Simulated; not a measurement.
# Mg11Ti5: levels at named points, part 3 of 4

Aim: the gap, band edges and levels at named points of Mg11Ti5.

DFT PBEsol, scalar-relativistic, plane waves, PAW. Earlier steps stand in the parts before.

## Step 4: Relaxing cell and atoms

Input file input.yaml:

```yaml
crystal:
  lattice:
    - [2.3126080941, -5.7945043535, -0.4224755602]
    - [-5.7400084579, -0.6436256223, 0.3240300619]
    - [0.5260629523, -0.4882741139, -9.3059844529]
  atoms:
    - { symbol: Ti, position: [0.1706091605, 0.3997094484, 0.3775519837] }
    - { symbol: Ti, position: [0.0733351386, 0.3448243733, 0.8766300071] }
    - { symbol: Mg, position: [0.686296698, 0.4026922623, 0.3950786099] }
    - { symbol: Mg, position: [0.5643786577, 0.3514219589, 0.8534738443] }
    - { symbol: Ti, position: [0.0767737217, 0.857973401, 0.3419421335] }
    - { symbol: Mg, position: [0.1780535632, 0.8888584013, 0.9032755905] }
    - { symbol: Mg, position: [0.5638797513, 0.8525776557, 0.3425621049] }
    - { symbol: Mg, position: [0.6891106006, 0.8970270236, 0.9068714564] }
    - { symbol: Mg, position: [0.430765959, 0.1528769123, 0.1489430318] }
    - { symbol: Mg, position: [0.3049312742, 0.1133247199, 0.5980068231] }
    - { symbol: Ti, position: [0.9703514213, 0.1638794776, 0.1474028832] }
    - { symbol: Mg, position: [0.8272024592, 0.1010547772, 0.6017924563] }
    - { symbol: Ti, position: [0.2801686092, 0.5906709363, 0.1110830656] }
    - { symbol: Mg, position: [0.4233928877, 0.6454990531, 0.6468579861] }
    - { symbol: Mg, position: [0.816772927, 0.5989937386, 0.1047056441] }
    - { symbol: Mg, position: [0.9439771708, 0.6386158605, 0.6438223793] }
basis:
  ecutwfc: 420
kpoints:
  mp_grid: { grid: [6, 6, 4] }
hamiltonian:
  xc: pbesol
scf:
  occupations: { method: gaussian, width: 0.1 }
output:
  forces: true
  stress: true
  eigenvalues: true
relax:
  adjacent_minimum: "off"
  f_tol: 0.005
  max_steps: 80
  cell: { stress_tol: 0.05 }
```

Command:

```
dft run input.yaml --threads 4 --pin off --max-ram 10240MiB --backend cpu --events-out ev --progress --plain --runs-dir out
```

Standard output:

```text
Warning: RAYON_NUM_THREADS=4 ignored (pool sized by the plan → 4); use --threads N
[... 7 set-up lines as earlier in the session ...]
Crystal: 16 atoms, lattice volume = 321.424 Å³
Basis set: ecut = 420 eV, 6309 PW (Γ), exchange–correlation on 90×80×128 points (8 copies of the dense FFT grid, shifted against one another)
Bands: 102, of which v1, the nominal top of the filled ones, is band 85 counted from 1 (84 counted from 0)
[... 1 set-up line as earlier in the session ...]
Space group: P1 (ITA 1), of the structure as read, at distance tolerance 6.9e-5 Å
k-points: 76 of 144 (time reversal used)
[... 10 set-up lines as earlier in the session ...]
SCF iter   1: F=—  HF=-33399.914586 eV  |F-HF|=—  |Δ(HF+E_count)|=         —  Δρ=7.24e-3  dr2=2.97e-1  ethr=1.77e-3  ⟨swp⟩=6.0  Hψ=25836  notcnv=0
preconditioner: auto → Kerker (q_TF=auto, 2.454 Å⁻¹)  [metal: Δε(μ)=0.002 eV  Ē_g=3.303 eV  σ=0.100 eV  W_gap=0.01  n_scr=84 (ndim 8)  ℏωp=13.4 eV  f_vac=0.000  D(μ)=14.10/eV (n_scr^D=126)]
SCF iter   2: F=—  HF=-33399.877673 eV  |F-HF|=—  |Δ(HF+E_count)|=   3.69e-2  Δρ=3.32e-3  dr2=6.80e-2  ethr=1.75e-4  ⟨swp⟩=2.0  Hψ=10884  notcnv=0  defer=34
SCF iter   3: F=—  HF=-33399.870523 eV  |F-HF|=—  |Δ(HF+E_count)|=   7.15e-3  Δρ=6.33e-4  dr2=2.88e-3  ethr=4.00e-5  ⟨swp⟩=2.0  Hψ=8042  notcnv=0  defer=34
SCF iter   4: F=—  HF=-33399.869977 eV  |F-HF|=—  |Δ(HF+E_count)|=   5.46e-4  Δρ=2.03e-4  dr2=1.94e-4  ethr=1.69e-6  ⟨swp⟩=2.0  Hψ=8794  notcnv=0  defer=34
SCF iter   5: F=—  HF=-33399.869904 eV  |F-HF|=—  |Δ(HF+E_count)|=   7.34e-5  Δρ=5.54e-5  dr2=1.81e-5  ethr=1.14e-7  ⟨swp⟩=2.0  Hψ=13665  notcnv=0  defer=34
SCF iter   6: F=—  HF=-33399.869862 eV  |F-HF|=—  |Δ(HF+E_count)|=   4.19e-5  Δρ=1.84e-5  dr2=2.36e-6  ethr=1.07e-8  ⟨swp⟩=2.0  Hψ=9226  notcnv=0  defer=369
SCF iter   7: F=—  HF=-33399.869861 eV  |F-HF|=—  |Δ(HF+E_count)|=   4.07e-7  Δρ=4.96e-6  dr2=1.22e-7  ethr=1.39e-9  ⟨swp⟩=2.0  Hψ=8910  notcnv=0  defer=413
SCF iter   8: F=-33399.869861 eV  HF=-33399.869861 eV  |F-HF|=6.61e-9  |Δ(HF+E_count)|=   1.56e-8  Δρ=1.45e-6  dr2=8.93e-9  ethr=5.88e-11  ⟨swp⟩=9.4  Hψ=31052  notcnv=0
SCF 1 converged in 8 iterations: F = -33399.869861 eV  dr2 = 8.93e-9
relax step   1: F+E_penalty+E_count = -33399.86986129 eV  Δ(F+E_penalty+E_count) = +0.000e0 eV  max|allowed force component| = 3.632e-2 eV/Å  Δτ_max = 0.0000 Å  P = +0.006 GPa  Ω = 321.424 Å³  (8 SCF iters, dr2 threshold 1.00e-7 eV, accepted)
Crystal: 16 atoms, lattice volume = 321.493 Å³
Basis set: ecut = 420 eV, 6299 PW (Γ), exchange–correlation on 90×80×128 points (8 copies of the dense FFT grid, shifted against one another)
Initial density: handed on by an earlier stage of this run
Initial wavefunctions: those handed on with the density
iter 1 solved again at ethr=2.04e-6 eV; its pass at ethr=3.10e-3 eV (dr2=3.47e-3 eV) is discarded
SCF iter   1: F=—  HF=-33399.871485 eV  |F-HF|=—  |Δ(HF+E_count)|=         —  Δρ=6.70e-4  dr2=3.47e-3  ethr=2.04e-6  ⟨swp⟩=2.0  Hψ=30205  notcnv=0
preconditioner: auto → Kerker (q_TF=auto, 2.453 Å⁻¹)  [metal: Δε(μ)=0.004 eV  Ē_g=3.283 eV  σ=0.100 eV  W_gap=0.02  n_scr=84 (ndim 8)  ℏωp=13.4 eV  f_vac=0.000  D(μ)=14.88/eV (n_scr^D=138)]
SCF iter   2: F=—  HF=-33399.871221 eV  |F-HF|=—  |Δ(HF+E_count)|=   2.64e-4  Δρ=3.29e-4  dr2=8.95e-4  ethr=2.04e-6  ⟨swp⟩=1.0  Hψ=7752  notcnv=0
SCF iter   3: F=—  HF=-33399.871100 eV  |F-HF|=—  |Δ(HF+E_count)|=   1.21e-4  Δρ=6.31e-5  dr2=3.67e-5  ethr=5.26e-7  ⟨swp⟩=2.0  Hψ=8573  notcnv=0
SCF iter   4: F=—  HF=-33399.871048 eV  |F-HF|=—  |Δ(HF+E_count)|=   5.26e-5  Δρ=1.70e-5  dr2=1.35e-6  ethr=2.16e-8  ⟨swp⟩=2.0  Hψ=10530  notcnv=0
SCF iter   5: F=—  HF=-33399.871047 eV  |F-HF|=—  |Δ(HF+E_count)|=   3.50e-7  Δρ=5.26e-6  dr2=1.46e-7  ethr=7.93e-10  ⟨swp⟩=2.0  Hψ=9728  notcnv=0
SCF iter   6: F=-33399.871047 eV  HF=-33399.871047 eV  |F-HF|=5.73e-9  |Δ(HF+E_count)|=   3.67e-8  Δρ=1.53e-6  dr2=6.65e-9  ethr=4.85e-11  ⟨swp⟩=4.4  Hψ=26601  notcnv=0
SCF 2 converged in 6 iterations: F = -33399.871047 eV  dr2 = 6.65e-9
relax step   2: F+E_penalty+E_count = -33399.87104742 eV  Δ(F+E_penalty+E_count) = -1.186e-3 eV  max|allowed force component| = 1.506e-2 eV/Å  Δτ_max = 0.0124 Å  P = +0.003 GPa  Ω = 321.493 Å³  energy of the carried Pulay correction = -1.753e-6 eV  (6 SCF iters, dr2 threshold 8.25e-8 eV, accepted)
Crystal: 16 atoms, lattice volume = 321.502 Å³
iter 1 solved again at ethr=3.79e-7 eV; its pass at ethr=3.10e-3 eV (dr2=6.45e-4 eV) is discarded
SCF iter   1: F=—  HF=-33399.871294 eV  |F-HF|=—  |Δ(HF+E_count)|=         —  Δρ=2.31e-4  dr2=6.49e-4  ethr=3.79e-7  ⟨swp⟩=3.0  Hψ=30815  notcnv=0
preconditioner: auto → Kerker (q_TF=auto, 2.453 Å⁻¹)  [metal: Δε(μ)=0.003 eV  Ē_g=3.283 eV  σ=0.100 eV  W_gap=0.02  n_scr=84 (ndim 8)  ℏωp=13.4 eV  f_vac=0.000  D(μ)=14.88/eV (n_scr^D=138)]
SCF iter   2: F=—  HF=-33399.871276 eV  |F-HF|=—  |Δ(HF+E_count)|=   1.78e-5  Δρ=1.07e-4  dr2=1.42e-4  ethr=3.79e-7  ⟨swp⟩=1.0  Hψ=7752  notcnv=0
SCF iter   3: F=—  HF=-33399.871268 eV  |F-HF|=—  |Δ(HF+E_count)|=   8.75e-6  Δρ=1.89e-5  dr2=3.00e-6  ethr=8.38e-8  ⟨swp⟩=1.1  Hψ=7756  notcnv=0
SCF iter   4: F=—  HF=-33399.871212 eV  |F-HF|=—  |Δ(HF+E_count)|=   5.58e-5  Δρ=5.15e-6  dr2=1.10e-7  ethr=1.76e-9  ⟨swp⟩=2.0  Hψ=10534  notcnv=0
iter 5 did not close the SCF: its close was put off for the readings that it lacked (scf_convergence_deferred on its scf_iter line)
SCF iter   5: F=-33399.871212 eV  HF=-33399.871212 eV  |F-HF|=9.07e-9  |Δ(HF+E_count)|=   2.76e-8  Δρ=1.54e-6  dr2=1.41e-8  ethr=6.50e-11  ⟨swp⟩=2.0  Hψ=9924  notcnv=0
SCF iter   6: F=-33399.871212 eV  HF=-33399.871212 eV  |F-HF|=5.02e-10  |Δ(HF+E_count)|=   2.95e-9  Δρ=4.17e-7  dr2=6.65e-10  ethr=8.27e-12  ⟨swp⟩=3.0  Hψ=30650  notcnv=0
SCF 3 converged in 6 iterations: F = -33399.871212 eV  dr2 = 6.65e-10
relax step   3: F+E_penalty+E_count = -33399.87121189 eV  Δ(F+E_penalty+E_count) = -1.645e-4 eV  max|allowed force component| = 4.588e-3 eV/Å  Δτ_max = 0.0030 Å  P = +0.001 GPa  Ω = 321.502 Å³  energy of the carried Pulay correction = -1.979e-6 eV  (6 SCF iters, dr2 threshold 1.42e-8 eV, accepted)
Initial wavefunctions: pseudopotential atomic-orbital guess (no wavefunctions were taken with the density)
iter 1 solved again at ethr=1.62e-7 eV; its pass at ethr=3.10e-3 eV (dr2=2.75e-4 eV) is discarded
SCF iter   1: F=—  HF=-33399.871276 eV  |F-HF|=—  |Δ(HF+E_count)|=         —  Δρ=2.52e-5  dr2=4.85e-8  ethr=1.62e-7  ⟨swp⟩=3.9  Hψ=45593  notcnv=0
eigensolver tolerance schedule: the retry pair's looser diagonalisation over-reported the residual by 5661.69 of it (diagonalisation noise at 0.42 of the residual, at the tolerance the schedule requests for it); recorded, not acted on — ethr = c·dr2/N_el stays at c = 1.0e-1
SCF iter   2: F=—  HF=-33399.871216 eV  |F-HF|=—  |Δ(HF+E_count)|=   6.06e-5  Δρ=1.28e-5  dr2=1.27e-8  ethr=2.85e-11  ⟨swp⟩=3.0  Hψ=19279  notcnv=0
SCF iter   3: F=—  HF=-33399.871214 eV  |F-HF|=—  |Δ(HF+E_count)|=   1.15e-6  Δρ=3.18e-6  dr2=8.42e-10  ethr=7.47e-12  ⟨swp⟩=2.7  Hψ=14543  notcnv=0
iter 4 did not close the SCF: its close was put off for the readings that it lacked (scf_convergence_deferred on its scf_iter line)
SCF iter   4: F=-33399.871214 eV  HF=-33399.871214 eV  |F-HF|=8.00e-11  |Δ(HF+E_count)|=   7.60e-8  Δρ=1.30e-7  dr2=5.32e-11  ethr=1.00e-12  ⟨swp⟩=1.0  Hψ=7752  notcnv=0
iter 5 did not close the SCF: its close was put off for the readings that it lacked (scf_convergence_deferred on its scf_iter line)
SCF iter   5: F=-33399.871214 eV  HF=-33399.871214 eV  |F-HF|=0.00e0  |Δ(HF+E_count)|=  4.37e-11  Δρ=4.16e-8  dr2=8.71e-12  ethr=1.00e-12  ⟨swp⟩=1.0  Hψ=7752  notcnv=0
iter 6 did not close the SCF: its close was put off for the readings that it lacked (scf_convergence_deferred on its scf_iter line)
SCF iter   6: F=-33399.871214 eV  HF=-33399.871214 eV  |F-HF|=7.28e-12  |Δ(HF+E_count)|=    0.00e0  Δρ=8.55e-9  dr2=4.41e-13  ethr=1.00e-12  ⟨swp⟩=1.0  Hψ=7752  notcnv=0
iter 7 did not close the SCF: its close was put off for the readings that it lacked (scf_convergence_deferred on its scf_iter line)
SCF iter   7: F=-33399.871214 eV  HF=-33399.871214 eV  |F-HF|=0.00e0  |Δ(HF+E_count)|=    0.00e0  Δρ=4.07e-9  dr2=4.72e-14  ethr=1.00e-12  ⟨swp⟩=1.0  Hψ=7752  notcnv=0
SCF iter   8: F=-33399.871214 eV  HF=-33399.871214 eV  |F-HF|=0.00e0  |Δ(HF+E_count)|=    0.00e0  Δρ=1.43e-9  dr2=5.46e-15  ethr=1.00e-12  ⟨swp⟩=2.0  Hψ=17002  notcnv=0
SCF 4 converged in 8 iterations: F = -33399.871214 eV  dr2 = 5.46e-15
relax step   4: F+E_penalty+E_count = -33399.87121439 eV  Δ(F+E_penalty+E_count) = -2.502e-6 eV  max|allowed force component| = 4.591e-3 eV/Å  Δτ_max = 0.0000 Å  P = +0.001 GPa  Ω = 321.502 Å³  stress off target by 1.86e-2 GPa  SCF on the basis re-selected at this cell (its energy is not comparable with the rows above)  (8 SCF iters)
basis re-selected at this cell: Δ(F+E_penalty+E_count) = -2.502e-6 eV, ΔP = +0.000 GPa vs the last step (what re-selecting the basis moved, of the pressure what is left beyond the Pulay correction that the steps carried, after the strain that the cell walked since its last selection, with what the two solves' SCF thresholds leave and, on support functions, any second-order correction that the steps lacked; it is no measure of the basis error at this ecutwfc). This SCF's stress stands 1.86e-2 GPa from its target on what of the cell is left free (relax.cell.stress_tol is 5.00e-2 GPa) and its largest allowed force component is 4.59e-3 eV/Å (relax.f_tol is 5.00e-3 eV/Å): within both
SCF converged after 8 iterations
Free energy (F): -33399.871214 eV
Harris-Foulkes:  -33399.871214 eV  (|F-HF|=0.00e0)
Internal energy: -33399.796824 eV  (E = F + TS)
E sigma→0 (E₀):  -33399.834019 eV
Entropy (-TS):   -0.074390 eV (-4.649 meV/atom)
Fermi energy:    7.854006 eV
--- Per-component energies (eV) ---
  E_band       = -4720.635420
  E_kinetic    = 2185.550615
  E_local      = -22201.981014  (includes V_loc(G=0)·N_el)
  E_nonlocal   = 1111.442303
  E_hartree    = 8167.204203
  E_xc         = -793.339290
  E_vxc        = -1009.205459  (∫ρ·V_xc dr)
  E_paw        = -8203.398307  (= ΣΔE_a)
  E_vpaw       = -1140.850830  (= ΣTr[D̂ρ^β])
  E_aug_tail   = 0.000557  (compensation charges beyond the density's cutoff)
  E_ewald      = -13666.620298
  E_core_change = 1.344407  (= ΣΔE_core)
  E_smearing   = -0.074390  (= −TS)
  E_closure    = 0.000000  (closes the sum)
  Σ components = -33399.871214   (vs F -33399.871214, Δ=0.00e0)
--- Forces (eV/Å), atoms counted from 1 ---
  atom   1  Ti    -0.00071012     0.00069631    -0.00316875
  atom   2  Ti     0.00105268    -0.00002912     0.00088267
  atom   3  Mg    -0.00004640    -0.00219409    -0.00173014
  atom   4  Mg    -0.00070233     0.00387690     0.00079641
  atom   5  Ti    -0.00162149     0.00102432    -0.00167815
  atom   6  Mg    -0.00043339    -0.00084948    -0.00033533
  atom   7  Mg     0.00029506     0.00050788    -0.00043189
  atom   8  Mg    -0.00055778    -0.00108834    -0.00089641
  atom   9  Mg    -0.00000753     0.00027411    -0.00138876
  atom  10  Mg     0.00025367     0.00093350     0.00064375
  atom  11  Ti     0.00097312    -0.00191466     0.00113086
  atom  12  Mg     0.00052326    -0.00043206     0.00111670
  atom  13  Ti     0.00179883     0.00014322     0.00459059
  atom  14  Mg     0.00145093    -0.00021176    -0.00115988
  atom  15  Mg    -0.00070881     0.00112910     0.00223198
  atom  16  Mg    -0.00155988    -0.00186595    -0.00060386
  max |Σ_I F_I| component: 2.11e-7 eV/Å
--- Stress (GPa, compression-positive) ---
       -0.012126      -0.002894      -0.011362
       -0.002894       0.012315       0.007286
       -0.011362       0.007286       0.001502
  P = ⅓ Tr σ = 0.0006 GPa (0.006 kbar)
--- Band table (eV; the first three rows and the last of 76) ---
  k-point 0: bands = ["-67.4371", "-67.2865", "-67.2652", "-67.2414", "-67.2372", "-67.2287", "-67.2035", "-67.0819", "-66.9892", "-66.9033", "-66.8884", "-48.8291", "-48.7483", "-48.6149", "-48.4762", "-48.4405", "-34.3928", "-34.3794", "-34.3702", "-34.2473", "-34.2361", "-34.2317", "-34.2152", "-34.2093", "-34.2065", "-34.2012", "-34.1960", "-34.1897", "-34.1861", "-34.1821", "-34.1738", "-34.1619", "-34.1536", "-34.1521", "-34.1511", "-34.1419", "-34.1261", "-34.0422", "-34.0384", "-33.9937", "-33.9550", "-33.9430", "-33.9034", "-33.8741", "-33.8567", "-33.8417", "-33.8283", "-33.8242", "-33.8110", "-25.2656", "-25.2295", "-25.2188", "-25.1832", "-25.1479", "-25.1358", "-25.1294", "-25.0446", "-24.9137", "-24.8815", "-24.8621", "-24.8373", "-24.7239", "-24.6793", "-24.6488", "1.0761", "2.8461", "2.9084", "4.9529", "5.0297", "5.5245", "5.6312", "6.0133", "6.0844", "6.1930", "6.4287", "6.4531", "6.6769", "6.7351", "6.8453", "7.0791", "7.1492", "7.2503", "7.3762", "7.5373", "7.6522", "7.8033", "7.8541", "8.1333", "8.1779", "8.3286", "8.4908", "8.7476", "8.9359", "9.0455", "9.1558", "9.2257", "9.4328", "9.5672", "9.6226", "9.7395", "9.8986", "10.0601"]
  k-point 1: bands = ["-67.4371", "-67.2865", "-67.2652", "-67.2414", "-67.2372", "-67.2287", "-67.2035", "-67.0819", "-66.9892", "-66.9033", "-66.8884", "-48.8291", "-48.7483", "-48.6149", "-48.4762", "-48.4405", "-34.3928", "-34.3794", "-34.3702", "-34.2473", "-34.2361", "-34.2317", "-34.2152", "-34.2094", "-34.2065", "-34.2013", "-34.1959", "-34.1897", "-34.1861", "-34.1821", "-34.1738", "-34.1619", "-34.1536", "-34.1521", "-34.1511", "-34.1419", "-34.1261", "-34.0422", "-34.0384", "-33.9937", "-33.9550", "-33.9430", "-33.9034", "-33.8741", "-33.8567", "-33.8417", "-33.8283", "-33.8242", "-33.8110", "-25.2656", "-25.2295", "-25.2188", "-25.1831", "-25.1481", "-25.1357", "-25.1293", "-25.0446", "-24.9137", "-24.8814", "-24.8620", "-24.8372", "-24.7239", "-24.6794", "-24.6488", "1.1870", "2.1224", "3.8036", "4.9435", "5.1621", "5.4052", "5.6152", "5.8230", "5.9457", "6.1058", "6.3240", "6.4206", "6.6252", "6.6937", "6.9539", "7.0702", "7.1951", "7.3218", "7.3868", "7.4411", "7.6003", "7.7844", "7.9489", "8.0839", "8.2557", "8.3532", "8.5102", "8.7165", "8.9773", "9.0716", "9.1976", "9.2574", "9.4728", "9.5450", "9.6821", "9.7207", "9.8598", "10.0701"]
  k-point 2: bands = ["-67.4371", "-67.2865", "-67.2652", "-67.2414", "-67.2372", "-67.2287", "-67.2035", "-67.0819", "-66.9892", "-66.9033", "-66.8884", "-48.8291", "-48.7483", "-48.6149", "-48.4762", "-48.4405", "-34.3928", "-34.3794", "-34.3702", "-34.2473", "-34.2361", "-34.2317", "-34.2152", "-34.2094", "-34.2064", "-34.2013", "-34.1959", "-34.1897", "-34.1862", "-34.1821", "-34.1738", "-34.1619", "-34.1536", "-34.1521", "-34.1511", "-34.1419", "-34.1261", "-34.0422", "-34.0384", "-33.9937", "-33.9550", "-33.9430", "-33.9034", "-33.8741", "-33.8567", "-33.8417", "-33.8283", "-33.8242", "-33.8110", "-25.2656", "-25.2296", "-25.2188", "-25.1831", "-25.1483", "-25.1356", "-25.1293", "-25.0446", "-24.9137", "-24.8814", "-24.8619", "-24.8372", "-24.7239", "-24.6795", "-24.6488", "1.4308", "1.6615", "4.7391", "4.8616", "5.0482", "5.2398", "5.4478", "5.6679", "5.7401", "5.9860", "6.2520", "6.3430", "6.7414", "6.8106", "6.9365", "7.0803", "7.1735", "7.3345", "7.3957", "7.5495", "7.6445", "7.6703", "7.9500", "8.0835", "8.3185", "8.3888", "8.5542", "8.6348", "8.8948", "9.1370", "9.2059", "9.3378", "9.4724", "9.5379", "9.7129", "9.7274", "9.8074", "10.0369"]
  k-point 75: bands = ["-67.4371", "-67.2865", "-67.2652", "-67.2414", "-67.2373", "-67.2287", "-67.2036", "-67.0819", "-66.9892", "-66.9033", "-66.8884", "-48.8277", "-48.7484", "-48.6166", "-48.4765", "-48.4400", "-34.3919", "-34.3790", "-34.3701", "-34.2441", "-34.2350", "-34.2287", "-34.2149", "-34.2099", "-34.2070", "-34.2010", "-34.1957", "-34.1892", "-34.1884", "-34.1844", "-34.1747", "-34.1621", "-34.1540", "-34.1533", "-34.1515", "-34.1419", "-34.1261", "-34.0429", "-34.0386", "-33.9936", "-33.9553", "-33.9430", "-33.9033", "-33.8740", "-33.8567", "-33.8417", "-33.8282", "-33.8242", "-33.8109", "-25.2701", "-25.2225", "-25.1977", "-25.1815", "-25.1385", "-25.1310", "-25.0945", "-25.0491", "-24.9643", "-24.9054", "-24.8692", "-24.8346", "-24.7197", "-24.6772", "-24.6500", "2.8638", "2.9288", "3.3801", "3.5687", "4.1688", "4.2140", "4.5056", "4.6273", "5.4449", "5.7987", "6.3732", "6.5502", "6.7211", "6.8042", "6.9309", "7.3113", "7.3288", "7.5036", "7.6150", "7.6867", "7.8108", "7.9067", "8.0046", "8.1373", "8.5358", "8.6496", "8.7679", "9.0151", "9.0995", "9.1409", "9.3331", "9.4555", "9.6768", "9.7183", "9.8764", "9.9354", "10.0395", "10.3296"]
--- Relaxed structure (3 steps of the walk, 3 accepted, 1 SCFs on fresh bases) ---
  F+E_penalty+E_count = -33399.87121439 eV   max|allowed force component| = 4.591e-3 eV/Å   (the final SCF, on the basis selected at the relaxed cell)
  cell:  # Å, volume = 321.5023 Å³
    - [2.3198148715580285, -5.7936755301996925, -0.4305774290947282]
    - [-5.740319028899326, -0.6365059413135543, 0.33007162576148413]
    - [0.5369899529949855, -0.49690276613218, -9.314301522081585]
  atoms:
    - { symbol: Ti, position: [0.1717322496681925, 0.4006305602840269, 0.3772025143451188] }
    - { symbol: Ti, position: [0.07160854282572118, 0.3447675724942363, 0.876351029259809] }
    - { symbol: Mg, position: [0.6868438772070562, 0.40289022358721577, 0.3952962978633664] }
    - { symbol: Mg, position: [0.5641619572522436, 0.35122319936125485, 0.8531743311297632] }
    - { symbol: Ti, position: [0.07855855214606002, 0.8583392864057346, 0.3417384298612692] }
    - { symbol: Mg, position: [0.17758170006934207, 0.8890815924233361, 0.9038022431834337] }
    - { symbol: Mg, position: [0.5644245769134913, 0.8524062072001982, 0.3418687729135741] }
    - { symbol: Mg, position: [0.688326010397307, 0.8962186476028894, 0.9072057903975105] }
    - { symbol: Mg, position: [0.4320118239059955, 0.1535620700992682, 0.148800394582161] }
    - { symbol: Mg, position: [0.30511360021435796, 0.11332198601998375, 0.5980050896496059] }
    - { symbol: Ti, position: [0.9707653314461357, 0.16308241205313792, 0.14817549124703033] }
    - { symbol: Mg, position: [0.8272783660569711, 0.10092134331562455, 0.6013930183499443] }
    - { symbol: Ti, position: [0.27866261781855, 0.5900827072728085, 0.11096393813332699] }
    - { symbol: Mg, position: [0.42312597481885195, 0.646197460640315, 0.6469463707582986] }
    - { symbol: Mg, position: [0.8163897087528369, 0.5986201734232321, 0.10495969493698143] }
    - { symbol: Mg, position: [0.9434151105068855, 0.6386545578167373, 0.6441165931888061] }
```

Run time: 3.3 min. Hardware: 4 threads of Intel Xeon Platinum 8375C at 2.90GHz (Ice Lake), shared host; peak memory 2.1 GiB.

Relaxation path:

```csv
step,energy from step 1 (eV/cell),largest force component (eV/Å),pressure (GPa),volume (Å³)
1,0.0000,0.0363,0.01,321.42
2,-0.0012,0.0151,0.00,321.49
3,-0.0014,0.0046,0.00,321.50
4,-0.0014,0.0046,0.00,321.50
```

Step 1 is the start. Step 4 repeats the geometry before it on a plane-wave basis chosen anew for that cell, so its energy need not be comparable with the rows above.

|  | before | after | change |
| --- | --- | --- | --- |
| a (Å) | 6.253 | 6.256 | 0.0 % |
| b (Å) | 5.785 | 5.785 | 0.0 % |
| c (Å) | 9.334 | 9.343 | +0.1 % |
| α (°) | 96.08 | 96.20 | +0.1 % |
| β (°) | 82.14 | 82.00 | -0.2 % |
| γ (°) | 105.52 | 105.66 | +0.1 % |
| volume (Å³/atom) | 20.09 | 20.09 | 0.0 % |
| shortest distance (Å) | 2.691 | 2.689 | -0.1 % |
| space group (0.01 Å) | P1 | P1 | same |

(Continued in part 4 of 4.)
